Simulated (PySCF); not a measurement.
# IrCl6−: ligand-field states, part 2 of 3

PySCF 2.14.0. Atoms count from 0. The steps go on from the part before.

## (5) Ligand-field states: state-averaged CASSCF (bond length × 0.98) in water

What the job is given:

```
{"job": {"kind": "lf", "basis": {"metal": "x2c-TZVPall", "ligand": "x2c-SVPall"}, "nevpt": true, "solvent": "water", "reuse": true}, "charge": -1, "metal": "Ir", "open_shell": "d4"}
Ir     0.000000     0.000000     0.000000
Cl     0.000000     0.000000     2.234400
Cl     0.000000     0.000000    -2.234400
Cl     2.234400     0.000000     0.000000
Cl    -2.234400     0.000000     0.000000
Cl     0.000000     2.234400     0.000000
Cl    -0.000000    -2.234400     0.000000
```

Level: state-averaged CASSCF of the metal d shell, SC-NEVPT2 on the averaged canonical orbitals, state-interaction spin-orbit coupling.

Log:

```text
basis functions 189, electrons 180, active (4e, 5o)
start from the orbitals of the previous structure
stage 1: DIIS on the effective Fock matrix, level shift 0.30
cycle   1  E = -20589.6080589090  dE = -2.059e+04  max|g| = 5.887e+01
cycle   2  E = -20589.9402836909  dE = -3.322e-01  max|g| = 2.869e-01
cycle   3  E = -20590.7079937803  dE = -7.677e-01  max|g| = 5.318e-01
cycle   4  E = -20590.9951242572  dE = -2.871e-01  max|g| = 1.616e-01
cycle   5  E = -20591.0181223740  dE = -2.300e-02  max|g| = 6.687e-02
cycle   6  E = -20591.0217390944  dE = -3.617e-03  max|g| = 3.096e-02
cycle   7  E = -20591.0226677020  dE = -9.286e-04  max|g| = 5.442e-03
cycle   8  E = -20591.0227500819  dE = -8.238e-05  max|g| = 2.251e-03
cycle   9  E = -20591.0227650342  dE = -1.495e-05  max|g| = 1.128e-03
cycle  10  E = -20591.0227667682  dE = -1.734e-06  max|g| = 6.731e-04
cycle  11  E = -20591.0227674285  dE = -6.602e-07  max|g| = 3.778e-04
cycle  12  E = -20591.0227676235  dE = -1.950e-07  max|g| = 1.296e-04
cycle  13  E = -20591.0227676476  dE = -2.408e-08  max|g| = 6.091e-05
cycle  14  E = -20591.0227676526  dE = -4.999e-09  max|g| = 3.066e-05
cycle  15  E = -20591.0227676538  dE = -1.201e-09  max|g| = 1.545e-05
cycle  16  E = -20591.0227676541  dE = -3.311e-10  max|g| = 7.721e-06
converged average energy = -20591.0227676541

 mult deg   label        CASSCF/cm-1   NEVPT2/cm-1
   3   3   3T1g                0.0           0.0
   1   3   1T2g             5936.5        5585.2
   1   2   1Eg              7520.5        6318.9
   1   1   1A1g            15484.6       13143.8
   5   2   5Eg             25080.9       26739.5
   3   2   3Eg             33797.6       34188.9
   3   3   3T1g            35338.0       35805.5
   3   3   3T2g            35680.5       36278.1
   3   1   3A1g            36337.8       36657.5
   3   1   3A2g            37156.8       37142.7
   3   2   3Eg             37457.0       37197.3
   1   3   1T2g            39471.2       39492.4
   1   1   1A2g            39534.3       39507.2
   1   3   1T1g            40451.3       40059.5
   1   2   1Eg             41324.4       40627.4
   1   1   1A1g            44477.1       42492.0
   3   3   3T2g            46764.5       43062.9
   3   3   3T1g            46843.6       43457.7
   1   3   1T1g            51154.5       46744.3
   1   3   1T2g            52088.5       47418.9
   5   3   5T2g            61691.7       63601.9
   3   3   3T2g            70760.9       70623.1
   3   3   3T1g            71243.6       70749.4
   3   3   3T2g            74910.7       72044.3
   3   3   3T1g            73896.5       72416.7
   3   2   3Eg             74024.9       72592.1
   1   3   1T2g            74636.5       73909.3
   1   2   1Eg             76280.0       74826.9
   1   1   1A1g            76972.2       75046.8
   1   3   1T2g            79256.4       76149.4
   1   3   1T1g            81469.3       77231.1
   1   1   1A2g            82515.6       77796.9
   3   3   3T1g            85993.5       78410.9
   3   1   3A2g            84026.0       78989.3
   1   2   1Eg             87978.5       81296.1
   1   3   1T2g            93171.6       83726.2
   1   2   1Eg            101539.5       87250.2
   1   1   1A1g           106133.8       90643.1
   3   3   3T1g           109907.8      106121.2
   3   3   3T2g           114949.7      108485.7
   1   3   1T1g           113007.3      109066.2
   1   3   1T2g           120922.0      112048.2
   1   1   1A1g           152963.0      142439.9

spin-orbit levels / cm-1
      0.00  x1  3T1g 0.88 1A1g 0.08
   3425.29  x3  3T1g 0.97
   5581.52  x3  3T1g 0.77 1T2g 0.20
   5815.62  x2  3T1g 0.82 1Eg 0.15
  11998.36  x3  1T2g 0.76 3T1g 0.21
  12485.95  x2  1Eg 0.82 3T1g 0.15
  19840.63  x1  1A1g 0.87 3T1g 0.09
  31723.98  x2  5Eg 0.88 3T1g 0.03
  31724.00  x1  5Eg 0.88 3T1g 0.03
  31724.02  x1  5Eg 0.92
  31724.03  x2  5Eg 0.92
  31726.45  x1  5Eg 0.94 3T2g 0.04
  31732.48  x2  5Eg 0.90 3T2g 0.03
  31748.23  x1  5Eg 0.86 3T1g 0.05
  37425.80  x3  3Eg 0.50 3T1g 0.18 3T2g 0.12
  38918.92  x3  3Eg 0.73 3Eg 0.07 1T2g 0.04
  39267.10  x1  3T1g 0.85 5Eg 0.08
  39698.04  x3  3T1g 0.44 3T2g 0.15 3Eg 0.13
  40364.82  x2  3T2g 0.78 3T1g 0.06 3T1g 0.04
  41053.24  x3  3Eg 0.37 3T2g 0.28 1T2g 0.12
  41244.28  x3  3T2g 0.59 3Eg 0.27 3T1g 0.08
  41818.18  x3  3A2g 0.51 3T1g 0.18 3Eg 0.09
  42424.25  x3  3A1g 0.75 3T1g 0.14 3Eg 0.07
  42457.63  x3  3T1g 0.49 3A2g 0.29 3T2g 0.04
  42566.14  x1  3T1g 0.88 3T2g 0.04 1Eg 0.03
  42566.15  x1  3T1g 0.88 3T2g 0.04 1Eg 0.03
  43005.91  x3  3Eg 0.83 3T2g 0.06 3T1g 0.04
  43526.39  x3  3T2g 0.38 3Eg 0.29 3T1g 0.21
```

It took 31 s on 1 thread of Arm Neoverse V1, shared host; peak memory 0.61 GiB.

Warnings kept with the result: an active orbital is not mainly the metal shell.

An active orbital is only 54 % metal, under the run's own bar for a metal shell, so levels, ζ, ground spin and magnetism of this run may not be those of the metal's shell and are not read here.

## (6) Ligand-field states: state-averaged CASSCF (bond length × 1.02) in water

What the job is given:

```
{"job": {"kind": "lf", "basis": {"metal": "x2c-TZVPall", "ligand": "x2c-SVPall"}, "nevpt": true, "solvent": "water", "reuse": true}, "charge": -1, "metal": "Ir", "open_shell": "d4"}
Ir     0.000000     0.000000     0.000000
Cl     0.000000     0.000000     2.325600
Cl     0.000000     0.000000    -2.325600
Cl     2.325600     0.000000     0.000000
Cl    -2.325600     0.000000     0.000000
Cl     0.000000     2.325600     0.000000
Cl    -0.000000    -2.325600     0.000000
```

With the program's defaults for keys left out, this is: state-averaged CASSCF of the metal d shell, SC-NEVPT2 on the averaged canonical orbitals, state-interaction spin-orbit coupling.

Log:

```text
basis functions 189, electrons 180, active (4e, 5o)
start from the orbitals of the previous structure
stage 1: DIIS on the effective Fock matrix, level shift 0.30
cycle   1  E = -20589.4820878748  dE = -2.059e+04  max|g| = 5.977e+01
cycle   2  E = -20590.1105969796  dE = -6.285e-01  max|g| = 2.906e-01
cycle   3  E = -20590.7062485533  dE = -5.957e-01  max|g| = 5.410e-01
cycle   4  E = -20591.0491944107  dE = -3.429e-01  max|g| = 1.543e-01
cycle   5  E = -20591.0681521554  dE = -1.896e-02  max|g| = 7.338e-02
cycle   6  E = -20591.0721618049  dE = -4.010e-03  max|g| = 3.463e-02
cycle   7  E = -20591.0732153277  dE = -1.054e-03  max|g| = 7.348e-03
cycle   8  E = -20591.0733418199  dE = -1.265e-04  max|g| = 3.059e-03
cycle   9  E = -20591.0733727879  dE = -3.097e-05  max|g| = 1.511e-03
cycle  10  E = -20591.0733761826  dE = -3.395e-06  max|g| = 2.001e-03
cycle  11  E = -20591.0733791594  dE = -2.977e-06  max|g| = 1.175e-03
cycle  12  E = -20591.0733802564  dE = -1.097e-06  max|g| = 3.258e-04
cycle  13  E = -20591.0733804031  dE = -1.467e-07  max|g| = 1.627e-04
cycle  14  E = -20591.0733804466  dE = -4.350e-08  max|g| = 7.502e-05
cycle  15  E = -20591.0733804596  dE = -1.304e-08  max|g| = 4.587e-05
cycle  16  E = -20591.0733804643  dE = -4.668e-09  max|g| = 3.461e-05
cycle  17  E = -20591.0733804657  dE = -1.401e-09  max|g| = 3.343e-05
cycle  18  E = -20591.0733804665  dE = -7.967e-10  max|g| = 2.658e-05
cycle  19  E = -20591.0733804670  dE = -5.784e-10  max|g| = 1.839e-05
cycle  20  E = -20591.0733804672  dE = -2.001e-10  max|g| = 1.488e-05
cycle  21  E = -20591.0733804673  dE = -8.004e-11  max|g| = 1.308e-05
cycle  22  E = -20591.0733804674  dE = -6.185e-11  max|g| = 1.067e-05
cycle  23  E = -20591.0733804674  dE = -5.821e-11  max|g| = 8.104e-06
converged average energy = -20591.0733804674

 mult deg   label        CASSCF/cm-1   NEVPT2/cm-1
   3   3   3T1g                0.0           0.0
   1   3   1T2g             6147.7        5965.4
   1   2   1Eg              7648.8        6598.5
   1   1   1A1g            15630.2       13815.9
   5   2   5Eg             19544.2       22391.1
   3   2   3Eg             28414.0       29971.3
   3   3   3T1g            30209.6       31986.0
   3   3   3T2g            30569.8       32468.6
   3   1   3A1g            31267.3       32844.2
   3   1   3A2g            32031.6       33348.2
   3   2   3Eg             32359.7       33401.3
   1   3   1T2g            34368.6       35684.5
   1   1   1A2g            34468.9       35717.5
   1   3   1T1g            35394.8       36334.2
   1   2   1Eg             36300.2       36866.5
   1   1   1A1g            39854.5       38970.9
   3   1   3F              41695.1       39419.4
   3   3   3T1g            41696.8       39559.9
   3   2   3P              41700.4       39842.8
   1   3   1T1g            46140.2       43125.4
   1   3   1T2g            47090.9       43886.9
   5   3   5T2g            51588.7       55383.9
   3   3   3T2g            60789.7       62356.6
   3   3   3T1g            61268.5       62446.5
   3   3   3T2g            64866.6       63692.7
   3   3   3T1g            64252.3       64367.1
   3   2   3Eg             64163.9       64587.4
   1   3   1T2g            64717.0       65661.9
   1   2   1Eg             66467.5       66701.9
   1   1   1A1g            67211.7       66932.9
   1   3   1T2g            69558.2       67994.0
   1   3   1T1g            71793.8       69111.9
   1   1   1A2g            72656.6       69687.6
   3   3   3T1g            75890.1       69998.6
   3   1   3A2g            74684.4       71151.2
   1   2   1Eg             78370.3       73243.6
   1   3   1T2g            83550.9       75528.3
   1   2   1Eg             91849.1       79122.0
   1   1   1A1g            96558.0       82692.8
   3   3   3T1g            95776.0       92896.2
   3   3   3T2g           100762.8       95239.0
   1   3   1T1g            98842.4       95829.0
   1   3   1T2g           106839.2       98550.5
   1   1   1A1g           135080.4      123115.5

spin-orbit levels / cm-1
      0.00  x1  3T1g 0.87 1A1g 0.08
   3526.61  x1  3T1g 0.96
   3526.62  x1  3T1g 0.96
   3526.68  x1  3T1g 0.96
   5780.70  x3  3T1g 0.77 1T2g 0.19
   5997.35  x1  3T1g 0.82 1Eg 0.14
   5997.48  x1  3T1g 0.82 1Eg 0.14
  12500.93  x2  1T2g 0.77 3T1g 0.20
  12501.01  x1  1T2g 0.77 3T1g 0.20
  12905.74  x1  1Eg 0.82 3T1g 0.15
  12906.73  x1  1Eg 0.82 3T1g 0.15
  20623.91  x1  1A1g 0.86 3T1g 0.09
  27614.63  x1  5Eg 0.94
  27625.89  x1  5Eg 0.92
  27627.62  x1  5Eg 0.92
  27627.98  x1  5Eg 0.92 3T1g 0.04
  27650.63  x1  5Eg 0.90 3T2g 0.03
  27655.64  x1  5Eg 0.87
  27655.78  x1  5Eg 0.90 3T2g 0.03
  27656.06  x1  5Eg 0.87
  27659.21  x1  5Eg 0.87
  27697.19  x1  5Eg 0.85 3T1g 0.05 3T1g 0.03
  33525.91  x1  3Eg 0.54 3T1g 0.16 3T2g 0.11
  33526.31  x1  3Eg 0.54 3T1g 0.16 3T2g 0.11
  33527.63  x1  3Eg 0.54 3T1g 0.16 3T2g 0.11
  34944.07  x1  3Eg 0.76 3Eg 0.05 1T2g 0.04
  34946.17  x1  3Eg 0.76 3Eg 0.06 3T1g 0.04
  34947.33  x1  3Eg 0.76 3Eg 0.05 1T2g 0.04
  35627.62  x1  3T1g 0.84 5Eg 0.08
  35996.49  x1  3T1g 0.46 3T2g 0.12 3Eg 0.12
```

It took 36 s on 1 thread of Arm Neoverse V1, shared host; peak memory 0.61 GiB.

Warnings kept with the result: an active orbital is not mainly the metal shell.

An active orbital is only 53 % metal, under the run's own bar for a metal shell, so levels, ζ, ground spin and magnetism of this run may not be those of the metal's shell and are not read here.

## (7) Ligand-field states: state-averaged CASSCF (bond length × 1.05) in water

What the job is given:

```
{"job": {"kind": "lf", "basis": {"metal": "x2c-TZVPall", "ligand": "x2c-SVPall"}, "nevpt": true, "solvent": "water", "reuse": true}, "charge": -1, "metal": "Ir", "open_shell": "d4"}
Ir     0.000000     0.000000     0.000000
Cl     0.000000     0.000000     2.394000
Cl     0.000000     0.000000    -2.394000
Cl     2.394000     0.000000     0.000000
Cl    -2.394000     0.000000     0.000000
Cl     0.000000     2.394000     0.000000
Cl    -0.000000    -2.394000     0.000000
```

Level: state-averaged CASSCF of the metal d shell, SC-NEVPT2 on the averaged canonical orbitals, state-interaction spin-orbit coupling.

Log:

```text
basis functions 189, electrons 180, active (4e, 5o)
start from the orbitals of the previous structure
stage 1: DIIS on the effective Fock matrix, level shift 0.30
cycle   1  E = -20590.4830510323  dE = -2.059e+04  max|g| = 3.534e+01
cycle   2  E = -20590.2401714460  dE =  2.429e-01  max|g| = 2.010e-01
cycle   3  E = -20590.7010475217  dE = -4.609e-01  max|g| = 5.252e-01
cycle   4  E = -20591.0404592857  dE = -3.394e-01  max|g| = 2.155e-01
cycle   5  E = -20591.0685775070  dE = -2.812e-02  max|g| = 1.349e-01
cycle   6  E = -20591.0806007008  dE = -1.202e-02  max|g| = 6.496e-02
cycle   7  E = -20591.0837805266  dE = -3.180e-03  max|g| = 1.111e-02
cycle   8  E = -20591.0838913584  dE = -1.108e-04  max|g| = 1.453e-02
cycle   9  E = -20591.0838695258  dE =  2.183e-05  max|g| = 1.503e-02
cycle  10  E = -20591.0840048395  dE = -1.353e-04  max|g| = 1.181e-02
cycle  11  E = -20591.0841133609  dE = -1.085e-04  max|g| = 6.640e-03
cycle  12  E = -20591.0841476666  dE = -3.431e-05  max|g| = 4.170e-03
cycle  13  E = -20591.0841613848  dE = -1.372e-05  max|g| = 2.545e-03
cycle  14  E = -20591.0841654557  dE = -4.071e-06  max|g| = 1.805e-03
cycle  15  E = -20591.0841666979  dE = -1.242e-06  max|g| = 1.543e-03
cycle  16  E = -20591.0841678300  dE = -1.132e-06  max|g| = 1.217e-03
cycle  17  E = -20591.0841685846  dE = -7.545e-07  max|g| = 9.363e-04
cycle  18  E = -20591.0841688452  dE = -2.606e-07  max|g| = 8.276e-04
cycle  19  E = -20591.0841690065  dE = -1.613e-07  max|g| = 7.455e-04
cycle  20  E = -20591.0841690812  dE = -7.470e-08  max|g| = 6.611e-04
cycle  21  E = -20591.0841690474  dE =  3.376e-08  max|g| = 5.923e-04
cycle  22  E = -20591.0841687606  dE =  2.869e-07  max|g| = 5.412e-04
cycle  23  E = -20591.0841678547  dE =  9.059e-07  max|g| = 7.167e-04
cycle  24  E = -20591.0841657013  dE =  2.153e-06  max|g| = 1.103e-03
cycle  25  E = -20591.0841605257  dE =  5.176e-06  max|g| = 1.695e-03
cycle  26  E = -20591.0841482258  dE =  1.230e-05  max|g| = 2.609e-03
stage 2: quasi-Newton rotations from the point of smallest gradient
cycle  29  E = -20591.0841692651  dE = -5.046e-07  max|g| = 3.438e-04
cycle  30  E = -20591.0841695387  dE = -2.736e-07  max|g| = 1.941e-04
cycle  31  E = -20591.0841696609  dE = -1.222e-07  max|g| = 1.118e-04
cycle  32  E = -20591.0841696801  dE = -1.923e-08  max|g| = 3.561e-05
cycle  33  E = -20591.0841696839  dE = -3.820e-09  max|g| = 8.610e-06
converged average energy = -20591.0841696839

 mult deg   label        CASSCF/cm-1   NEVPT2/cm-1
   3   3   3T1g                0.1           0.1
   1   3   1T2g             6280.3        6244.7
   1   2   1Eg              7732.0        6804.4
   1   1   1A1g            15639.7       14336.8
   5   2   5Eg             15926.3       19959.6
   3   2   3Eg             24824.3       27546.9
   3   3   3T1g            26863.5       29936.3
   3   3   3T2g            27231.6       30426.9
   3   1   3A1g            27944.8       30777.7
   3   1   3A2g            28655.4       31296.5
   3   2   3Eg             28993.6       31343.1
   1   3   1T2g            30999.1       33599.2
   1   1   1A2g            31120.1       33633.5
   1   3   1T1g            32045.2       34307.6
   1   2   1Eg             32962.9       34790.1
   1   1   1A1g            36841.8       37052.8
   3   3   3T2g            38345.6       37453.9
   3   3   3T1g            38282.5       37909.0
   1   3   1T1g            42786.2       41133.1
   1   3   1T2g            43733.6       41952.5
   5   3   5T2g            45174.8       50738.4
   3   3   3T2g            54386.6       57544.6
   3   3   3T1g            54880.8       57618.6
   3   3   3T2g            58407.2       58782.1
   3   3   3T1g            58113.1       59725.6
   3   2   3Eg             57871.6       60003.7
   1   3   1T2g            58323.1       60816.8
   1   2   1Eg             60200.3       61995.1
   1   1   1A1g            60981.2       62226.9
   1   3   1T2g            63325.6       63208.7
   1   3   1T1g            65588.8       64344.4
   1   1   1A2g            66329.5       64943.4
   3   3   3T1g            69341.1       64948.9
   3   1   3A2g            68736.5       66625.9
   1   2   1Eg             72202.8       68498.0
   1   3   1T2g            77333.4       70597.0
   1   2   1Eg             85571.5       74176.9
   1   1   1A1g            90349.6       77829.9
   3   3   3T1g            87016.7       84636.4
   3   3   3T2g            91943.1       86897.8
   1   3   1T1g            90028.6       87505.4
   1   3   1T2g            98027.8       89871.5
   1   1   1A1g           124351.6      109543.7

spin-orbit levels / cm-1
      0.00  x1  3T1g 0.86 1A1g 0.08
   3576.65  x1  3T1g 0.95
   3576.72  x1  3T1g 0.95
   3576.75  x1  3T1g 0.95
   5896.78  x1  3T1g 0.78 1T2g 0.19
   5896.88  x1  3T1g 0.78 1T2g 0.19
   5896.91  x1  3T1g 0.78 1T2g 0.19
   6102.45  x1  3T1g 0.82 1Eg 0.13
   6102.59  x1  3T1g 0.82 1Eg 0.13
  12829.38  x1  1T2g 0.77 3T1g 0.19
  12829.39  x1  1T2g 0.77 3T1g 0.19
  12829.43  x1  1T2g 0.77 3T1g 0.19
  13174.57  x1  1Eg 0.82 3T1g 0.14
  13174.84  x1  1Eg 0.82 3T1g 0.14
  21158.59  x1  1A1g 0.84 3T1g 0.09 3T1g 0.04
  25306.21  x1  5Eg 0.94 3T2g 0.04
  25335.24  x1  5Eg 0.92
  25335.42  x1  5Eg 0.92
  25335.49  x1  5Eg 0.92
  25380.14  x1  5Eg 0.90
  25380.22  x1  5Eg 0.90
  25392.93  x1  5Eg 0.87
  25392.99  x1  5Eg 0.87
  25393.16  x1  5Eg 0.87
  25441.74  x1  5Eg 0.85 3T1g 0.04 3T1g 0.04
  31318.93  x1  3Eg 0.58 3T1g 0.14 3T2g 0.10
  31319.03  x1  3Eg 0.58 3T1g 0.14 3T2g 0.10
  31319.07  x1  3Eg 0.58 3T1g 0.14 3T2g 0.10
  32658.20  x1  3Eg 0.78 3Eg 0.04 1T2g 0.04
  32658.23  x1  3Eg 0.78 3Eg 0.04 1T2g 0.04
```

Wall time 45 s (1 thread of Arm Neoverse V1, shared host); peak memory 0.62 GiB.

Warnings kept with the result: an active orbital is not mainly the metal shell.

An active orbital is only 52 % metal, under the run's own bar for a metal shell, so levels, ζ, ground spin and magnetism of this run may not be those of the metal's shell and are not read here.

(Part 2 of 3 ends here.)
